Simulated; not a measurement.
# GaN: what a guessed cell relaxes into

Aim: relax a trial structure of GaN and see where it ends.

Computed with an electronic-structure code (DFT PBE, scalar-relativistic, plane waves, PAW, unless a step's input says otherwise).

1 further run of the same task is left out (set aside as unsound or not needed).

## (1) The starting structure

The structure is tetragonal, space group P4mm (No. 99). Conventional cell: a = 3.813 Å, b = 3.813 Å, c = 5.698 Å, α = 90.00°, β = 90.00°, γ = 90.00°. Ga (site symmetry 4mm) has 4 N at 2.06 Å in its first shell of neighbours. Around Ga (site symmetry 4mm) lie 1 N at 2.19 Å. Ga (site symmetry 4mm) has 5 Ga at 2.48 to 2.71 Å in its first shell of neighbours. Around N (site symmetry 4mm) lie 4 N at 1.97 Å and 1 Ga at 2.19 Å. Around N (site symmetry 2mm) lie 2 N at 1.97 Å and 2 Ga at 2.06 Å.

As a file:

```xyz
6
Lattice="3.8130 0.0000 0.0000 0.0000 3.8130 0.0000 0.0000 0.0000 5.6976" Properties=species:S:1:pos:R:3 pbc="T T T"
Ga    1.9065    1.9065    0.3125
Ga    0.0000    0.0000    3.7765
Ga    1.9065    1.9065    3.5259
N     0.0000    0.0000    1.5884
N     0.0000    1.9065    1.0813
N     1.9065    0.0000    1.0813
```

A structure generator made this guess: random cell by space group and Wyckoff sites (P4mm, No. 99). Its size is a rough estimate.

## (2) Probe: one point on a coarse mesh

input.yaml reads:

```yaml
crystal:
  lattice:
    - [3.81297417, 0.0, 0.0]
    - [0.0, 3.81297417, 0.0]
    - [0.0, 0.0, 5.69764964]
  atoms:
    - { symbol: Ga, position: [0.5, 0.5, 0.05484179] }
    - { symbol: Ga, position: [0.0, 0.0, 0.66281195] }
    - { symbol: Ga, position: [0.5, 0.5, 0.61883226] }
    - { symbol: "N", position: [0.0, 0.0, 0.27878561] }
    - { symbol: "N", position: [0.0, 0.5, 0.18978793] }
    - { symbol: "N", position: [0.5, 0.0, 0.18978793] }
basis:
  ecutwfc: 420
kpoints:
  mp_grid: { grid: [4, 4, 4] }
hamiltonian:
  xc: pbe
scf:
  occupations: { method: gaussian, width: 0.1 }
  lower_state_search: "off"
output:
  forces: true
  stress: true
  eigenvalues: true
```

Launch:

```bash
> dft run input.yaml --threads 1 --pin off --max-ram 2560MiB --backend cpu --events-out ev --progress --plain --runs-dir out
```

The program printed, cut to the lines that bear on the results:

```text
[...]
SCF converged after 8 iterations
Free energy (F): -12493.246329 eV
[...]
E sigma→0 (E₀):  -12493.240422 eV
Entropy (-TS):   -0.011814 eV (-1.969 meV/atom)
Fermi energy:    8.253056 eV
[...]
--- Forces (eV/Å), atoms counted from 1 ---
  atom   1  Ga    -0.00000000     0.00000000     2.34663957
  atom   2  Ga    -0.00000000     0.00000000    -1.05814104
  atom   3  Ga     0.00000000     0.00000000    -0.79691481
  atom   4  N     -0.00000000     0.00000000    -0.16722884
  atom   5  N      0.00000000     0.00000000    -0.16223991
  atom   6  N     -0.00000000     0.00000000    -0.16223991
[...]
--- Stress (GPa, compression-positive) ---
       -8.726938       0.000000       0.000000
        0.000000      -8.726938       0.000000
        0.000000       0.000000      -1.931056
  P = ⅓ Tr σ = -6.4616 GPa (-64.616 kbar)
--- Band table (eV; the first three rows and the last of 18) ---
[...]
```

Run time: 7.5 s. Hardware: 1 thread of Arm Neoverse N1, shared host; peak memory 0.35 GiB.

From the probe: pressure -6.5 GPa, largest force 2.35 eV/Å, gap on this mesh none (metal). A cheap, loose relaxation comes first.

## (3) Spin check on a coarse mesh

input.yaml: that of step 2 with these lines changed.

```diff
@@ -9,5 +9,5 @@
     - { symbol: Ga, position: [0.5, 0.5, 0.61883226] }
-    - { symbol: "N", position: [0.0, 0.0, 0.27878561] }
-    - { symbol: "N", position: [0.0, 0.5, 0.18978793] }
-    - { symbol: "N", position: [0.5, 0.0, 0.18978793] }
+    - { symbol: "N", position: [0.0, 0.0, 0.27878561], spin: 1.0 }
+    - { symbol: "N", position: [0.0, 0.5, 0.18978793], spin: 1.0 }
+    - { symbol: "N", position: [0.5, 0.0, 0.18978793], spin: 1.0 }
 basis:
@@ -25 +25,4 @@
   eigenvalues: true
+  populations: true
+magnetization:
+  spin_polarized: true
```

Launch:

```bash
> dft run input.yaml --threads 1 --pin off --max-ram 2560MiB --backend cpu --events-out ev --progress --plain --runs-dir out
```

The program printed, cut to the lines that bear on the results:

```text
[...]
SCF converged after 20 iterations
Magnetization: -0.0000 μB (27.0000 up, 27.0000 down)
Absolute magnetization: 0.0000 μB (∫|ρ↑−ρ↓|, with the PAW one-centre terms)
Spin contamination: 0.0000 ħ² per cell (⟨S²⟩ above its minimum at these occupations)
[...]
        0.000000       0.000000      -1.931195
  P = ⅓ Tr σ = -6.4617 GPa (-64.617 kbar)
--- Band table (eV; the first three rows and the last of 36) ---
[...]
--- Löwdin populations: 6 sites ---
  site symbol       q [e]    m [muB]
     0     Ga     12.4520    -0.0000
     1     Ga     12.7122    -0.0000
     2     Ga     12.8808    -0.0000
     3      N      5.1432    -0.0000
     4      N      5.3465     0.0000
     5      N      5.3465     0.0000
  spilling = 0.002202 (of n_electrons = 54.000000)
```

Run time: 39 s. Hardware: 1 thread of Arm Neoverse N1, shared host; peak memory 0.38 GiB.

Per atom:

```tsv
atom	Löwdin electrons
Ga1	12.45
Ga2	12.71
Ga3	12.88
N4	5.14
N5	5.35
N6	5.35
```

The same cell is solved with trial moments on N. The largest site moment that stays is 0.00 μB and the cell's total 0.00 μB. The workflow keeps spin only above 0.25 μB on a site, so the next run goes without spin.

(Continued in part 2 of 4.)
